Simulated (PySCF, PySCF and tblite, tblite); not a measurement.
**C₅H₈N₂Si: a path driven as rotation about a bond, and NMR exchange**

How fast is rotation about a bond in C₅H₈N₂Si (`[SiH3]Nc1cccnc1`), and when do the exchanging lines merge?

Programs: PySCF 2.14.0 with density-fitted response routines of our own, and tblite 0.8.0. All values are computed, except where a source is named. Atoms count from 0 throughout.

## 1. The molecule as given

16 atoms, charge 0, multiplicity 1; geometry from: force field or distance geometry start.

Bonds of the start (Å): C2–C3 1.39, C2–C7 1.41, C3–C4 1.39, C3–H12 1.09, C4–C5 1.39, C4–H13 1.08, C5–H14 1.08, C5–N6 1.35, C7–H15 1.08, N1–C2 1.39, N1–H11 1.01, N6–C7 1.36, Si0–H10 1.48, Si0–H8 1.48, Si0–H9 1.47, Si0–N1 1.70.

## 2. GFN2-xTB relaxation, start minimum

The job: settings as JSON, then the geometry in Å.

```
{"job": {"xc": "GFN2-xTB", "basis": "xTB", "kind": "relax"}, "charge": 0, "multiplicity": 1}
Si     2.695700    -0.415500     0.613300
N      1.325300     0.569000     0.430300
C      0.002000     0.372000     0.042000
C     -0.572900    -0.875700    -0.185000
C     -1.918700    -1.004000    -0.520700
C     -2.680600     0.149400    -0.643500
N     -2.187100     1.390000    -0.425900
C     -0.871900     1.468900    -0.075900
H      3.653200     0.323200     1.463200
H      3.261800    -0.631100    -0.725400
H      2.288100    -1.697600     1.236600
H      1.606400     1.531800     0.342900
H      0.012200    -1.787700    -0.064600
H     -2.357900    -1.976000    -0.706700
H     -3.729500     0.114400    -0.910200
H     -0.533600     2.477900     0.118100
```

Command:

```
> OMP_NUM_THREADS=1 python ens_run.py task.json out
```

The driver reads the study from task.json and runs its stages one after another.

What it wrote:

```text
step      E/eV     max force
  0    -608.71048    2.294
  1    -608.82223    0.699
  2    -608.83927    0.420
  3    -608.85308    0.365
  4    -608.86788    0.407
  5    -608.88156    0.304
  6    -608.89005    0.248
  7    -608.89514    0.160
  8    -608.89893    0.176
  9    -608.90191    0.146
 10    -608.90430    0.130
 11    -608.90669    0.131
 12    -608.90928    0.150
 13    -608.91184    0.126
 14    -608.91383    0.098
 15    -608.91519    0.095
 16    -608.91631    0.083
 17    -608.91748    0.086
 18    -608.91864    0.072
 19    -608.91964    0.074
 20    -608.92048    0.069
 21    -608.92134    0.088
 22    -608.92236    0.101
 23    -608.92355    0.082
 24    -608.92479    0.086
 25    -608.92589    0.075
 26    -608.92681    0.077
 27    -608.92768    0.076
 28    -608.92865    0.081
 29    -608.92963    0.071
 30    -608.93049    0.075
 31    -608.93120    0.055
 32    -608.93186    0.069
 33    -608.93246    0.058
 34    -608.93299    0.057
 35    -608.93349    0.060
 36    -608.93404    0.071
 37    -608.93467    0.077
 38    -608.93528    0.059
 39    -608.93577    0.070
 40    -608.93625    0.070
 41    -608.93688    0.082
 42    -608.93788    0.100
 43    -608.93926    0.094
 44    -608.94075    0.089
 45    -608.94204    0.079
 46    -608.94302    0.072
 47    -608.94389    0.078
 48    -608.94479    0.069
 49    -608.94569    0.072
 50    -608.94671    0.092
 51    -608.94771    0.133
 52    -608.94910    0.099
 53    -608.95041    0.088
 54    -608.95181    0.069
 55    -608.95214    0.051
 56    -608.95286    0.039
 57    -608.95311    0.034
 58    -608.95332    0.034
 59    -608.95347    0.027
 60    -608.95361    0.026
 61    -608.95372    0.026
 62    -608.95379    0.018
 63    -608.95385    0.018
 64    -608.95390    0.016
 65    -608.95395    0.020
 66    -608.95400    0.023
 67    -608.95404    0.022
 68    -608.95409    0.018
 69    -608.95412    0.015
 70    -608.95415    0.011
 71    -608.95418    0.011
 72    -608.95420    0.009
 73    -608.95421    0.008
 74    -608.95423    0.009
 75    -608.95424    0.014
 76    -608.95426    0.014
 77    -608.95428    0.011
 78    -608.95430    0.009
 79    -608.95431    0.007
 80    -608.95432    0.006
 81    -608.95433    0.007
 82    -608.95434    0.007
 83    -608.95434    0.005
 84    -608.95435    0.003
 85    -608.95435    0.002
```

The energy fell by 0.244 eV, and the atoms moved 0.27 Å (root mean square).

## 3. Relaxed scan, rotation

The job: settings as JSON, then the geometry in Å.

```
{"job": {"xc": "GFN2-xTB", "basis": "xTB", "coordinate": [["t", [3, 2, 1, 0], 0.25], ["t", [3, 2, 1, 11], 0.25], ["t", [7, 2, 1, 0], 0.25], ["t", [7, 2, 1, 11], 0.25]], "kind": "drive"}, "charge": 0, "multiplicity": 1}
Si     2.596586    -0.486295     0.592943
N      1.307404     0.660963     0.433716
C      0.003869     0.435660     0.065271
C     -0.474184    -0.838328    -0.244412
C     -1.798953    -0.990464    -0.607024
C     -2.613771     0.131551    -0.652402
N     -2.175121     1.345055    -0.361921
C     -0.913678     1.491018    -0.015922
H      3.725011     0.342472     1.004817
H      2.844152    -1.144875    -0.692572
H      2.255110    -1.486119     1.608365
H      1.494463     1.634007     0.623769
H      0.191641    -1.687176    -0.197787
H     -2.192669    -1.965619    -0.850450
H     -3.656187     0.063211    -0.931007
H     -0.601271     2.503882     0.213204
```

What it wrote:

```text
point  coordinate     E/eV
  0     14.700     -608.93439
  1     29.400     -608.87640
  2     44.200     -608.78554
  3     59.200     -608.68066
  4     74.600     -608.58798
  5     90.200     -608.58637
  6    105.600     -608.63218
  7    120.700     -608.70492
  8    135.600     -608.77508
  9    150.400     -608.83086
 10    165.200     -608.85739
 11    180.100     -608.86495
```

The highest point is number 5, 8.0 kcal/mol above the first.

## 4. Nudged elastic band, leg 1

Changed since step 3:

```diff
@@ -1,2 +1,2 @@
-{"job": {"xc": "GFN2-xTB", "basis": "xTB", "coordinate": [["t", [3, 2, 1, 0], 0.25], ["t", [3, 2, 1, 11], 0.25], ["t", [7, 2, 1, 0], 0.25], ["t", [7, 2, 1, 11], 0.25]], "kind": "drive"}, "charge": 0, "multiplicity": 1}
+{"job": {"xc": "GFN2-xTB", "basis": "xTB", "kind": "neb"}, "charge": 0, "multiplicity": 1}
 Si     2.596586    -0.486295     0.592943
```

What it wrote:

```text
image   E - E0 / eV
  0       0.0000
  1       0.1024
  2       0.3764
  3       0.2942
  4       0.1400
  5       0.0913
  6       0.0094
```

The highest point is number 2, 8.7 kcal/mol above the first.

## 5. Saddle search, leg 1

The job: settings as JSON, then the geometry in Å.

```
{"job": {"xc": "GFN2-xTB", "basis": "xTB", "kind": "saddle"}, "charge": 0, "multiplicity": 1}
Si     2.653773    -0.225506     0.319688
N      1.190900     0.448457     0.923513
C     -0.066922     0.308345     0.307238
C     -0.733760    -0.910828     0.260243
C     -1.958313    -0.982091    -0.381155
C     -2.460301     0.167451    -0.971814
N     -1.829713     1.329248    -0.944239
C     -0.671038     1.398649    -0.317316
H      3.700527     0.694640     0.759979
H      2.480067    -0.251836    -1.129533
H      2.943687    -1.581860     0.811464
H      1.134385     0.768036     1.877104
H     -0.288090    -1.778230     0.725722
H     -2.504681    -1.911758    -0.429469
H     -3.406464     0.162130    -1.496178
H     -0.184057     2.365154    -0.315246
```

What it wrote:

```text
step      E/eV     max force
  0    -608.57793   0.0859
  1    -608.57055   0.4516
  2    -608.57620   0.0861
  3    -608.57488   0.2376
  4    -608.57522   0.0841
  5    -608.57599   0.0748
  6    -608.57434   0.1373
  7    -608.57520   0.0660
  8    -608.57415   0.0558
  9    -608.57297   0.0418
 10    -608.57255   0.1585
 11    -608.57303   0.0436
 12    -608.57307   0.0604
 13    -608.57318   0.0369
 14    -608.57363   0.0475
 15    -608.57456   0.0302
 16    -608.57620   0.0172
 17    -608.57824   0.0332
 18    -608.57994   0.0400
 19    -608.58126   0.0404
 20    -608.58223   0.0636
 21    -608.58275   0.0071
 22    -608.58279   0.0058
 23    -608.58280   0.0010
lowest wavenumbers (cm-1): -206.8 101.6 109.7 145.5 248.2 368.9
```

Point group C1; 1 imaginary mode, 207i cm⁻¹, carried by H11. Steps downhill from it reached both ends.

## 6. Saddle search, other pyramid

The job: settings as JSON, then the geometry in Å.

```
{"job": {"xc": "GFN2-xTB", "basis": "xTB", "kind": "saddle"}, "charge": 0, "multiplicity": 1}
Si     1.424046     1.522458     2.286403
N      1.201924     0.535865     0.891177
C     -0.058952     0.342807     0.287262
C     -0.729109    -0.875260     0.334040
C     -1.953343    -0.993216    -0.301177
C     -2.460403     0.113911    -0.964435
N     -1.829710     1.274274    -1.021071
C     -0.663128     1.383925    -0.413663
H      2.822020     1.297261     2.641270
H      0.466176     1.031420     3.274040
H      1.188609     2.960248     2.072965
H      1.963374     0.449476     0.235228
H     -0.286932    -1.709451     0.860723
H     -2.499113    -1.924428    -0.284296
H     -3.412309     0.074211    -1.476977
H     -0.173300     2.346057    -0.484921
```

What it wrote:

```text
step      E/eV     max force
  0    -608.57668   0.3082
  1    -608.58636   0.0255
  2    -608.58639   0.0046
  3    -608.58640   0.0010
lowest wavenumbers (cm-1): -196.2 101.4 110.5 159.6 246.6 367.8
```

Point group C1; 1 imaginary mode, 196i cm⁻¹, carried by H11. Steps downhill from it reached both ends.

## 7. Shieldings, start: BHandHLYP/pcSseg-1

The job: settings as JSON, then the geometry in Å.

```
{"job": {"kind": "nmr", "xc": "BHandHLYP", "basis": "pcSseg-1", "pop": false}, "charge": 0, "multiplicity": 1}
Si     2.596586    -0.486295     0.592943
N      1.307404     0.660963     0.433716
C      0.003869     0.435660     0.065271
C     -0.474184    -0.838328    -0.244412
C     -1.798953    -0.990464    -0.607024
C     -2.613771     0.131551    -0.652402
N     -2.175121     1.345055    -0.361921
C     -0.913678     1.491018    -0.015922
H      3.725011     0.342472     1.004817
H      2.844152    -1.144875    -0.692572
H      2.255110    -1.486119     1.608365
H      1.494463     1.634007     0.623769
H      0.191641    -1.687176    -0.197787
H     -2.192669    -1.965619    -0.850450
H     -3.656187     0.063211    -0.931007
H     -0.601271     2.503882     0.213204
```

What it wrote:

```text
coarse grid: 14144 points
cycle   1  E = -594.0317473817  dE =  1.626e+00  |g| = 3.901e-01  |ddm| = 3.860e+00
cycle   2  E = -594.0541414022  dE = -2.239e-02  |g| = 3.238e-01  |ddm| = 8.364e-01
cycle   3  E = -594.0749840317  dE = -2.084e-02  |g| = 8.462e-02  |ddm| = 3.890e-01
cycle   4  E = -594.0763914402  dE = -1.407e-03  |g| = 3.568e-02  |ddm| = 8.841e-02
cycle   5  E = -594.0766775194  dE = -2.861e-04  |g| = 7.846e-03  |ddm| = 4.251e-02
cycle   6  E = -594.0766936405  dE = -1.612e-05  |g| = 2.477e-03  |ddm| = 1.012e-02
cycle   7  E = -594.0766953459  dE = -1.705e-06  |g| = 6.992e-04  |ddm| = 3.092e-03
final grid: 132928 points
cycle   8  E = -594.1140648674  dE = -1.517e-05  |g| = 2.732e-03  |ddm| = 1.803e-02
cycle   9  E = -594.1140656243  dE = -7.569e-07  |g| = 2.194e-03  |ddm| = 5.528e-03
cycle  10  E = -594.1140667261  dE = -1.102e-06  |g| = 2.917e-04  |ddm| = 2.081e-03
cycle  11  E = -594.1140667419  dE = -1.582e-08  |g| = 1.622e-04  |ddm| = 3.842e-04
cycle  12  E = -594.1140667485  dE = -6.614e-09  |g| = 3.133e-05  |ddm| = 1.896e-04
cycle  13  E = -594.1140667488  dE = -2.445e-10  |g| = 1.200e-05  |ddm| = 4.097e-05
converged SCF energy = -594.1140667488

GIAO shielding tensors (ppm)
atom      isotropic    diamagn.    paramagn.     s11        s22        s33       span
  0 Si     420.057     878.796    -458.739    384.582    409.850    465.740     81.158
  1 N      214.729     327.149    -112.420    175.872    198.901    269.413     93.541
  2 C       35.385     255.081    -219.696    -65.407     13.799    157.764    223.171
  3 C       61.906     257.088    -195.182    -36.978     46.496    176.201    213.179
  4 C       55.942     256.511    -200.569    -62.947     53.113    177.659    240.606
  5 C       39.191     251.278    -212.086    -70.488     38.252    149.810    220.298
  6 N     -109.597     331.119    -440.716   -432.487   -197.684    301.380    733.867
  7 C       40.868     250.642    -209.774    -56.072     48.437    130.238    186.311
  8 H       27.474      28.883      -1.409     23.663     26.182     32.576      8.913
  9 H       27.230      29.859      -2.629     24.206     25.119     32.367      8.161
 10 H       27.229      29.862      -2.633     24.203     25.118     32.366      8.163
 11 H       28.841      34.584      -5.743     19.544     28.734     38.245     18.701
 12 H       24.826      34.515      -9.689     20.496     24.094     29.887      9.391
 13 H       24.609      30.999      -6.390     21.746     23.902     28.178      6.432
 14 H       23.569      28.677      -5.108     19.631     24.086     26.988      7.358
 15 H       23.600      31.494      -7.894     19.070     22.948     28.781      9.711
```

Wall time 71 s (1 thread of Intel Xeon at 2.50GHz, shared host); peak memory 0.84 GiB.

Key values: HOMO -7.13 eV, LUMO 0.48 eV; dipole 2.73 D.

(Continued in part 2 of 2.)
